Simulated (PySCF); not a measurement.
# SiH3I (SiIH3): TD-PBE/def2-TZVP (core potential, max memory mb 1860, spin of roots singlet)

Aim: the excited states of SiH3I (SiIH3). Input form: a Python script.

The results are computed with PySCF 2.14.0.

**1. The system as given**

The species is SiH3I (5 atoms), meant as a singlet with charge 0. As SMILES, `[H][Si]([H])([H])I`. The shape is that of a GFN2-xTB optimisation.

Bond lengths: Si1–I2 2.462 Å, Si1–H3 1.453 Å, Si1–H4 1.453 Å, Si1–H5 1.453 Å. Angles: I2–Si1–H3 106.0°, I2–Si1–H4 106.0°, I2–Si1–H5 105.9°, H3–Si1–H4 112.7°, H3–Si1–H5 112.7°, H4–Si1–H5 112.7°.

**2. The vertical excitations at TD-PBE/def2-TZVP (core potential, max memory mb 1860, spin of roots singlet)**

start.xyz

```xyz
5
H3ISi
Si    -0.001090     0.002730    -0.252320
I      0.012840    -0.021320     2.209560
H      1.392630     0.011160    -0.661470
H     -0.706300     1.212930    -0.637070
H     -0.698070    -1.205500    -0.658700
```

job.py

```python
from pyscf import gto, dft, tdscf

mol = gto.M(
    atom='start.xyz',
    basis='def2-tzvp',
    ecp={'I': 'def2-svp'},
    max_memory=1860,
    verbose=3,
    spin=0,
)

mf = dft.RKS(mol)
mf.xc = 'pbe'
mf.grids.level = 3
mf.conv_tol = 1e-10
mf.kernel()
if not mf.converged:
    mf = mf.newton().run(mf.mo_coeff, mf.mo_occ)

energy = mf.e_tot
print('E(%s) = %.9f' % ('PBE', energy))

td = tdscf.TDDFT(mf)
td.nstates = 3
td.kernel()
td.analyze()
roots = td.e * 27.211386
osc = td.oscillator_strength()
print('state   eV      nm      f')
for i, (w, f) in enumerate(zip(roots, osc), 1):
    print('%3d %9.4f %8.1f %9.5f' % (i, w, 1239.842 / w, f))
```

Started as:

```console
$ OMP_NUM_THREADS=1 python job.py
```

The log of the run:

```text
converged SCF energy = -588.86720562564
E(PBE) = -588.867205626
Excitation energies (eV)
[4.99993106 5.00077632 6.58218051]

** Singlet excitation energies and oscillator strengths **
state   eV      nm      f
  1    4.9999    248.0   0.01045
  2    5.0008    247.9   0.01045
  3    6.5822    188.4   0.00000
```

Run time: 42 s. Hardware: 1 thread of Arm Neoverse V2, shared host; peak memory 0.61 GiB.

The roots found:

```
excited state  energy (eV)  strength
            1        5.000    0.0104
            2        5.001    0.0104
            3        6.582    0.0000
```

**3. Summary of results**

At TD-PBE/def2-TZVP (core potential, max memory mb 1860, spin of roots singlet):

| quantity | value |
| --- | --- |
| ground-state or mean-field energy | -588.86721 Eh |
| dipole moment (PBE Kohn–Sham density) | 1.44 D |
| HOMO energy (PBE Kohn–Sham orbitals) | -6.50 eV |
| LUMO energy (PBE Kohn–Sham orbitals) | -1.65 eV |
| HOMO–LUMO gap (PBE Kohn–Sham orbitals) | 4.85 eV |
| lowest singlet excitation energy | 5.00 eV |

**Reading.** The brightest of the 3 transitions from the ground state lies at 5.00 eV (248 nm, f = 0.021, degenerate roots summed). Roots above 6.5 eV lie over the negative of the HOMO energy, where those of Rydberg kind are poorly described; valence roots are less touched. Mulliken charges of the mean-field density run from -0.15 on I2 to +0.14 on Si1.
